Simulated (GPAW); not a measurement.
# NiMoIrPdW (P3m1) in GPAW: further runs

Runs on NiMoIrPdW. Level: PBE. Tasks: band structure.

All numbers are computed with GPAW 26.7.0; they aren't measurements. Logs are shortened: lines on timing, memory, paths and dates and some standing lists are left out, and cuts for length are marked. The log counts tension as positive stress, the text compression.

## Step 1: The structure

Symmetry: P3m1, No. 156, trigonal system. Conventional cell: a = 4.117 Å, b = 4.117 Å, c = 5.446 Å, α = 90.00°, β = 90.00°, γ = 120.00°. Ni (site symmetry 3m) is surrounded by 3 Mo at 2.38 Å and 3 Ir at 2.69 Å. Mo (site symmetry 3m) is surrounded by 3 Ni at 2.38 Å and 3 Ir at 2.70 Å and 2 Pd at 2.72 to 2.73 Å. Pd (site symmetry 3m) has 3 W at 2.68 Å and 2 Mo at 2.72 to 2.73 Å and 3 Ir at 2.77 Å as nearest neighbours. Ir (site symmetry 3m) is surrounded by 2 W at 2.66 to 2.78 Å and 3 Ni at 2.69 Å and 3 Mo at 2.70 Å and 3 Pd at 2.77 Å. W (site symmetry 3m) is surrounded by 2 Ir at 2.66 to 2.78 Å and 3 Pd at 2.68 Å and 3 Mo at 2.81 Å and 3 Ni at 2.82 Å.

The cell was built by a generator and needn't be a form met in nature.

## Step 2: Band structure, PBE, collinear spin, ferromagnetic start

run.py

```python
from ase import Atoms
from ase.dft.bandgap import bandgap
from ase.io import write
from ase.units import GPa
from ase.parallel import parprint
from gpaw import GPAW, PW

atoms = Atoms(['Ni', 'Mo', 'Pd', 'Ir', 'W'],
              cell=[[4.1170512982, 0.0, 0.0],
                    [-2.0585256491, 3.5654710129, 0.0],
                    [0.0, 0.0, 5.4458]],
              scaled_positions=[[0.0, 0.0, 0.95775],
                                [0.6666666667, 0.3333333333, 0.96161],
                                [0.6666666667, 0.3333333333, 0.46295],
                                [0.3333333333, 0.6666666667, 0.72572],
                                [0.3333333333, 0.6666666667, 0.23642]],
              pbc=True)
atoms.set_initial_magnetic_moments([1.0, 1.0, 0.0, 0.6, 0.0])

calc = GPAW(mode=PW(600),
            xc='PBE',
            kpts={'size': (8, 8, 5), 'gamma': True},
            occupations={'name': 'fermi-dirac', 'width': 0.05},
            nbands=64,
            convergence={'density': 1e-05, 'energy': 1e-05},
            maxiter=150,
            txt='gpaw.txt')
atoms.calc = calc
energy = atoms.get_potential_energy()
forces = atoms.get_forces()
stress = atoms.get_stress()
calc.write('gs.gpw')
write('result.traj', atoms)
parprint(f'Energy: {energy:.6f} eV')
parprint('Forces (eV/A):')
parprint(forces.round(4))
parprint('Stress (GPa):', (stress / GPa).round(3))
parprint('Moments:', calc.get_magnetic_moments().round(3))
parprint('Fermi level:', round(calc.get_fermi_level(), 4), 'eV')
parprint(f'Gap: {bandgap(calc)[0]:.4f} eV, direct: {bandgap(calc, direct=True)[0]:.4f} eV')

path = atoms.cell.bandpath('GMKGALHA,LM,KH', npoints=80, eps=1e-4)
bs_calc = calc.fixed_density(kpts=path, symmetry='off', nbands=87,
                             convergence={'bands': 'CBM+6.0', 'eigenstates': 1e-6}, txt='bands.txt')
bs = bs_calc.band_structure()
bs.write('bs.json')
parprint(f'Gap on the path: {bandgap(bs_calc)[0]:.4f} eV')
```

Potentials or basis: GPAW PAW data sets (gpaw-data 1.2.1), pw.

The run is started by

```sh
$ OMP_NUM_THREADS=1 mpirun -n 8 gpaw python run.py
```

gpaw.txt:

```text
__  _  _
 | _ |_)|_||  |
 |__||  | ||/\| - 26.7.0

Input parameters:
  mode=PW(ecut=600.0),
  convergence={'density': 1e-05, 'energy': 1e-05},
  kpts=MonkhorstPack(size=(8, 8, 5), gamma=True),
  maxiter=150,
  nbands=64,
  occupations=Occupations(name='fermi-dirac', width=0.05),
  xc=XC(name='PBE')

Diagonalizing LCAO Hamiltonian
Converting LCAO to pw mode

       NiIr  Mo

             Pd
         W

Atoms  # Å, Bohr magnetons
|   | symbol |         x |        y |        z |    initial magnetic moments |
|---|--------|-----------|----------|----------|-----------------------------|
| 0 |     Ni |  0.000000 | 0.000000 | 5.215715 | ( 0.0000,  0.0000,  1.0000) |
| 1 |     Mo |  2.058526 | 1.188490 | 5.236736 | ( 0.0000,  0.0000,  1.0000) |
| 2 |     Pd |  2.058526 | 1.188490 | 2.521133 | ( 0.0000,  0.0000,  0.0000) |
| 3 |     Ir | -0.000000 | 2.376981 | 3.952126 | ( 0.0000,  0.0000,  0.6000) |
| 4 |      W | -0.000000 | 2.376981 | 1.287496 | ( 0.0000,  0.0000,  0.0000) |

Unit cell  # Å
| periodic |         x |        y |        z |  lengths |     angles |
|----------|-----------|----------|----------|----------|------------|
|      yes |  4.117051 | 0.000000 | 0.000000 | 4.117051 |  90.000000 |
|      yes | -2.058526 | 3.565471 | 0.000000 | 4.117051 |  90.000000 |
|      yes |  0.000000 | 0.000000 | 5.445800 | 5.445800 | 120.000000 |

Number of symmetries: 6
Symmetry operations  # r_c * U_cc + t_c -> r_c
|   | kind |            matrix            |
|---|------|------------------------------|
| 0 |  σ   |  1, 1, 0,  0,-1, 0,  0, 0, 1 |
| 1 |  E   |  1, 0, 0,  0, 1, 0,  0, 0, 1 |
| 2 |  C3  |  0, 1, 0, -1,-1, 0,  0, 0, 1 |
| 3 |  σ   |  0,-1, 0, -1, 0, 0,  0, 0, 1 |
| 4 |  σ   | -1, 0, 0,  1, 1, 0,  0, 0, 1 |
| 5 |  C3  | -1,-1, 0,  1, 0, 0,  0, 0, 1 |

BZ-sampling:
  Number of BZ points: 320
  Number of IBZ points: 40

  Monkhorst-Pack size: [8, 8, 5]
  Monkhorst-Pack shift: [0.0625, 0.0625, 0.0]

K-points  # in reciprocal-cell coordinates
|     |                                coordinates |     weight |
|-----|--------------------------------------------|------------|
|   0 | (  0.00000000,   0.00000000,   0.00000000) | 0.00312500 |
|   1 | (  0.00000000,   0.00000000,   0.20000000) | 0.00625000 |
|   2 | (  0.00000000,   0.00000000,   0.40000000) | 0.00625000 |
|   3 | (  0.12500000,   0.00000000,  -0.40000000) | 0.01875000 |
|   4 | (  0.12500000,   0.00000000,  -0.20000000) | 0.01875000 |
|   5 | (  0.12500000,   0.00000000,   0.00000000) | 0.01875000 |
|   6 | (  0.12500000,   0.00000000,   0.20000000) | 0.01875000 |
|   7 | (  0.12500000,   0.00000000,   0.40000000) | 0.01875000 |
|   8 | (  0.25000000,  -0.12500000,   0.00000000) | 0.01875000 |
|   9 | (  0.25000000,  -0.12500000,   0.20000000) | 0.03750000 |
| ... |                                            |            |
|  39 | (  0.50000000,   0.50000000,   0.40000000) | 0.01875000 |

Plane wave coefficients: 2698
Cutoff: 600.0 eV

Spin-components: 2 (collinear spins)
Bands:           64
Projectors:      30
Spin-degeneracy: 1
Datatype:        complex128

Parallelization:
[... 135 lines left out ...]
    |    d |        |      22.717 |    1.228 |

    Using partial waves for W as LCAO basis

Reference energy: -1211986.082788  # eV

eigensolver:
  PPCG
  Converge bands: occupied
  niter=2

density mixing:
  MSR1-Mixer
  Pratt-step length: 0.05
  Maximum mixing coefficient: 0.75
  Old densities: 10
  SVD Regularization: 0.005
  Good broyden scale: 1.0
  Trust region scale: 1.0
  Backstep threshold: 4.0
  History deletion threshold: 6.0
  Fourier metric: weight=20.0, sigma=0.015

occupation numbers:
  Fermi-Dirac:
    width: 0.0500  # eV

poisson solver:
  ecut: 4800.0  # eV

xc functional:
  name: PBE with 2 nearest neighbor stencil

convergence criteria:
- Maximum integral of absolute [dens]ity change: 1e-05 electrons / valence electron
- Maximum [total energy] change in last 3 cyles: 1e-05 eV / valence electron
- Maximum integral of absolute [eigenst]ate change: 4e-08 eV^2 / valence electron
maximum number of iterations: 150

SCF iterations
|iter     | |      energy | eigst |  dens |  magmom |
|---------|-|-------------|-------|-------|---------|
|iter:   1| |  -56.557219 | +0.46 |       |  +2.5872|
|iter:   2| |  -43.549368 | -1.00 | -0.77 |  +2.4862|
|iter:   3| |  -42.543041 | -2.03 | -1.09 |  +2.3289|
|iter:   4| |  -42.250374 | -2.20 | -1.20 |  +1.9678|
|iter:   5| |  -42.172037 | -2.29 | -1.30 |  +1.4913|
|iter:   6| |  -42.138845 | -2.68 | -1.48 |  +1.0562|
|iter:   7| |  -42.162180 | -2.89 | -1.68 |  +0.6753|
|iter:   8| |  -42.190716 | -2.87 | -1.86 |  +0.1769|
|iter:   9| |  -42.174133 | -3.68 | -2.17 |  +0.0388|
|iter:  10| |  -42.170204 | -4.12 | -2.38 |  +0.0183|
|iter:  11| |  -42.175085 | -4.01 | -2.74 |  -0.0033|
|iter:  12| |  -42.170072 | -4.29 | -2.47 |  -0.0060|
|iter:  13| |  -42.170176 | -5.48 | -3.18 |  -0.0106|
|iter:  14| |  -42.170198c| -6.01 | -3.56 |  -0.0044|
|iter:  15| |  -42.170200c| -6.88 | -3.81 |  -0.0040|
|iter:  16| |  -42.170199c| -7.32 | -4.05 |  -0.0013|
|iter:  17| |  -42.170198c| -7.74c| -4.52 |  -0.0006|
|iter:  18| |  -42.170198c| -8.17c| -5.04c|  -0.0002|

Converged in 18 steps
Energy contributions relative to reference atoms: (reference = -1211986.082788)

Energy contributions:
  Kinetic:         -12.808695
  Coulomb:           1.139266
  Zero:             -0.520801
  External:          0.000000
  Xc:              -29.964785
  Entropy:          -0.030367
  Spinorbit:         0.000000
  ----------------------------
  Free energy:     -42.185382
  Extrapolated:    -42.170198

dipole moment: (-5.140153, -6.803437, 23.101014)  # |e|*Ang

Total magnetic moment: (0.000000, 0.000000, -0.000151)

Local magnetic moments
|        x |        y |         z |
|----------|----------|-----------|
| 0.000000 | 0.000000 | -0.000002 |  # Ni   0
| 0.000000 | 0.000000 | -0.000083 |  # Mo   1
| 0.000000 | 0.000000 | -0.000002 |  # Pd   2
| 0.000000 | 0.000000 | -0.000058 |  # Ir   3
| 0.000000 | 0.000000 | -0.000036 |  # W    4

Fermi level: 10.616
Eigenvalues  # (at kpt = [0.000, 0.000, 0.000])
| band index |      eig [eV] | occ [0-1] |      eig [eV] | occ [0-1] |
|------------|---------------|-----------|---------------|-----------|
|          0 |       -63.374 |     1.000 |       -63.374 |     1.000 |
|        ... |               |           |               |           |
|         29 |         8.135 |     1.000 |         8.135 |     1.000 |
|         30 |         8.369 |     1.000 |         8.369 |     1.000 |
|         31 |         8.369 |     1.000 |         8.369 |     1.000 |
|         32 |         8.901 |     1.000 |         8.901 |     1.000 |
|         33 |         8.901 |     1.000 |         8.901 |     1.000 |
|         34 |         9.646 |     1.000 |         9.646 |     1.000 |
[... 8 lines left out ...]
|         43 |        14.569 |     0.000 |        14.569 |     0.000 |
|         44 |        15.826 |     0.000 |        15.826 |     0.000 |
|        ... |               |           |               |           |
|         63 |        29.590 |     0.000 |        29.590 |     0.000 |

No gap
No difference between direct/indirect transitions

Forces  # eV/Ang
|        x |       y |        z |
|----------|---------|----------|
|  0.00000 | 0.00000 | -0.00500 |  # Ni   0
| -0.00000 | 0.00000 |  0.04933 |  # Mo   1
| -0.00000 | 0.00000 |  0.02105 |  # Pd   2
|  0.00000 | 0.00000 | -0.03598 |  # Ir   3
|  0.00000 | 0.00000 | -0.02945 |  # W    4

Stress tensor  # eV/Ang^3
|         x |         y |         z |
|-----------|-----------|-----------|
| -0.001253 |  0.000000 |  0.000000 |
|  0.000000 | -0.001253 | -0.000000 |
|  0.000000 | -0.000000 |  0.001443 |

# Writing to gs.gpw (mode='')
```

stdout:

```text
Energy: -42.170198 eV
Forces (eV/A):
[[ 0.      0.     -0.005 ]
 [-0.      0.      0.0493]
 [-0.      0.      0.021 ]
 [ 0.      0.     -0.036 ]
 [ 0.      0.     -0.0295]]
Stress (GPa): [-0.201 -0.201  0.231 -0.     0.     0.   ]
Moments: [-0. -0. -0. -0. -0.]
Fermi level: 10.6157 eV
Gap: 0.0000 eV, direct: 0.0000 eV
Gap on the path: 0.0000 eV
```

Run time: 2.3 min. Hardware: 8 MPI ranks of Intel Xeon Platinum 8488C (Sapphire Rapids), shared host; peak memory 0.42 GiB.

What came out:

```yaml
Free_energy: -42.1854 eV
Pressure: 0.1 GPa
Largest_force: 0.049 eV/Å
Band_gap_along_the_path: none (metal or under the smearing width)
Net_moment: 0.00 μB per cell
```

Forces in eV/Å, atoms in the order of the input:
```
Ni   0.000  0.000 -0.005
Mo   0.000  0.000  0.049
Pd   0.000  0.000  0.021
Ir   0.000  0.000 -0.036
W    0.000  0.000 -0.029
```

Stress tensor (GPa, compression positive):
```
 0.20  0.00  0.00
 0.00  0.20  0.00
 0.00  0.00 -0.23
```

Levels at the corners of the path, in eV from the Fermi level:
Spin up:
| point | band 33 | band 34 | band 35 | band 36 | band 37 | band 38 | band 39 | band 40 | band 41 | band 42 |
| --- | --- | --- | --- | --- | --- | --- | --- | --- | --- | --- |
| Γ | -1.72 | -1.72 | -0.97 | -0.77 | -0.77 | 0.81 | 0.81 | 1.80 | 1.80 | 2.99 |
| M | -1.59 | -1.44 | -1.05 | -0.52 | -0.27 | 0.96 | 1.18 | 1.28 | 1.62 | 1.90 |
| K | -1.71 | -1.55 | -1.45 | -1.28 | 0.27 | 0.33 | 0.46 | 1.09 | 1.43 | 1.96 |
| Γ | -1.72 | -1.72 | -0.97 | -0.77 | -0.77 | 0.81 | 0.81 | 1.80 | 1.80 | 2.99 |
| A | -1.46 | -1.46 | -0.83 | -0.32 | -0.32 | -0.16 | -0.16 | 0.92 | 2.26 | 2.26 |
| L | -1.85 | -1.71 | -1.64 | -0.91 | -0.89 | -0.35 | 0.02 | 0.37 | 1.11 | 1.43 |
| H | -1.98 | -1.93 | -1.73 | -1.09 | -0.92 | -0.53 | -0.27 | 0.70 | 1.18 | 1.79 |
| A | -1.46 | -1.46 | -0.83 | -0.32 | -0.32 | -0.16 | -0.16 | 0.92 | 2.26 | 2.26 |
| L | -1.85 | -1.71 | -1.64 | -0.91 | -0.89 | -0.35 | 0.02 | 0.37 | 1.11 | 1.43 |
| M | -1.59 | -1.44 | -1.05 | -0.52 | -0.27 | 0.96 | 1.18 | 1.28 | 1.62 | 1.90 |
| K | -1.71 | -1.55 | -1.45 | -1.28 | 0.27 | 0.33 | 0.46 | 1.09 | 1.43 | 1.96 |
| H | -1.98 | -1.93 | -1.73 | -1.09 | -0.92 | -0.53 | -0.27 | 0.70 | 1.18 | 1.79 |
Spin down:
```tsv
point	band 34	band 35	band 36	band 37	band 38	band 39	band 40	band 41
Γ	-1.72	-0.97	-0.77	-0.77	0.81	0.81	1.80	1.80
M	-1.44	-1.05	-0.52	-0.27	0.96	1.18	1.28	1.62
K	-1.55	-1.45	-1.28	0.27	0.33	0.46	1.09	1.43
Γ	-1.72	-0.97	-0.77	-0.77	0.81	0.81	1.80	1.80
A	-1.46	-0.83	-0.32	-0.32	-0.16	-0.16	0.92	2.26
L	-1.71	-1.64	-0.91	-0.89	-0.35	0.02	0.37	1.11
H	-1.93	-1.73	-1.09	-0.92	-0.53	-0.27	0.70	1.18
A	-1.46	-0.83	-0.32	-0.32	-0.16	-0.16	0.92	2.26
L	-1.71	-1.64	-0.91	-0.89	-0.35	0.02	0.37	1.11
M	-1.44	-1.05	-0.52	-0.27	0.96	1.18	1.28	1.62
K	-1.55	-1.45	-1.28	0.27	0.33	0.46	1.09	1.43
H	-1.93	-1.73	-1.09	-0.92	-0.53	-0.27	0.70	1.18
```

Caveat: the stock nickel data set gives pressures a few GPa off other programs; spin-orbit coupling is left out, which moves the levels of the heavy elements.

## Step 3: Band structure, PBE, collinear spin, ferromagnetic start, spin-orbit coupling

run.py: that of step 2 with these lines changed.

```diff
@@ -1 +1,2 @@
+import numpy as np
 from ase import Atoms
@@ -6,2 +7,3 @@
 from gpaw import GPAW, PW
+from gpaw.spinorbit import soc_eigenstates
 
@@ -47 +49,7 @@
 parprint(f'Gap on the path: {bandgap(bs_calc)[0]:.4f} eV')
+
+soc = soc_eigenstates(bs_calc, theta=90, phi=0)
+np.savetxt('soc_bands.dat', soc.eigenvalues(), fmt='%.4f')
+mesh = soc_eigenstates('gs.gpw', theta=90, phi=0)
+np.savetxt('soc_mesh.dat', mesh.eigenvalues(), fmt='%.4f')
+parprint('Fermi level with spin-orbit coupling:', round(mesh.fermi_level, 4), 'eV')
```

Potentials or basis: GPAW PAW data sets (gpaw-data 1.2.1), pw.

The run is started by

```sh
$ OMP_NUM_THREADS=1 mpirun -n 8 gpaw python run.py
```

Wall time 2.2 min (8 MPI ranks of Intel Xeon Platinum 8488C (Sapphire Rapids), shared host); peak memory 0.44 GiB.

The run converged. Its results:

```
Free energy             : -42.1854 eV
Pressure                : 0.1 GPa
Largest force           : 0.049 eV/Å
Band gap along the path : none (metal or under the smearing width)
Net moment              : 0.00 μB per cell
```

Forces in eV/Å, atoms in the order of the input:
```
Ni   0.000  0.000 -0.005
Mo   0.000  0.000  0.049
Pd   0.000  0.000  0.021
Ir   0.000  0.000 -0.036
W    0.000  0.000 -0.029
```

Stress tensor (GPa, compression positive):
```
 0.20  0.00  0.00
 0.00  0.20  0.00
 0.00  0.00 -0.23
```

Levels at the corners of the path, in eV from the Fermi level:
| point | band 71 | band 72 | band 73 | band 74 | band 75 | band 76 | band 77 | band 78 | band 79 | band 80 |
| --- | --- | --- | --- | --- | --- | --- | --- | --- | --- | --- |
| Γ | -0.79 | -0.79 | -0.69 | -0.69 | 0.70 | 0.70 | 0.86 | 0.86 | 1.70 | 1.70 |
| M | -0.55 | -0.55 | -0.28 | -0.28 | 0.92 | 0.92 | 1.17 | 1.17 | 1.27 | 1.27 |
| K | -1.16 | -1.08 | 0.18 | 0.24 | 0.29 | 0.37 | 0.41 | 0.47 | 1.04 | 1.15 |
| Γ | -0.79 | -0.79 | -0.69 | -0.69 | 0.70 | 0.70 | 0.86 | 0.86 | 1.70 | 1.70 |
| A | -0.51 | -0.51 | -0.23 | -0.23 | -0.16 | -0.16 | -0.05 | -0.05 | 0.93 | 0.93 |
| L | -0.96 | -0.96 | -0.86 | -0.86 | -0.37 | -0.37 | 0.02 | 0.02 | 0.37 | 0.37 |
| H | -1.13 | -1.07 | -1.04 | -0.76 | -0.57 | -0.51 | -0.45 | -0.09 | 0.63 | 0.74 |
| A | -0.51 | -0.51 | -0.23 | -0.23 | -0.16 | -0.16 | -0.05 | -0.05 | 0.93 | 0.93 |
| L | -0.96 | -0.96 | -0.86 | -0.86 | -0.37 | -0.37 | 0.02 | 0.02 | 0.37 | 0.37 |
| M | -0.55 | -0.55 | -0.28 | -0.28 | 0.92 | 0.92 | 1.17 | 1.17 | 1.27 | 1.27 |
| K | -1.16 | -1.08 | 0.18 | 0.24 | 0.29 | 0.37 | 0.41 | 0.47 | 1.04 | 1.15 |
| H | -1.13 | -1.07 | -1.04 | -0.76 | -0.57 | -0.51 | -0.45 | -0.09 | 0.63 | 0.74 |

Caveat: the stock nickel data set gives pressures a few GPa off other programs; spin-orbit coupling was added after a scalar SCF, so levels and gaps hold it while energy, forces, pressure and moments don't; this program's spin-orbit splittings come out too wide for heavy elements.
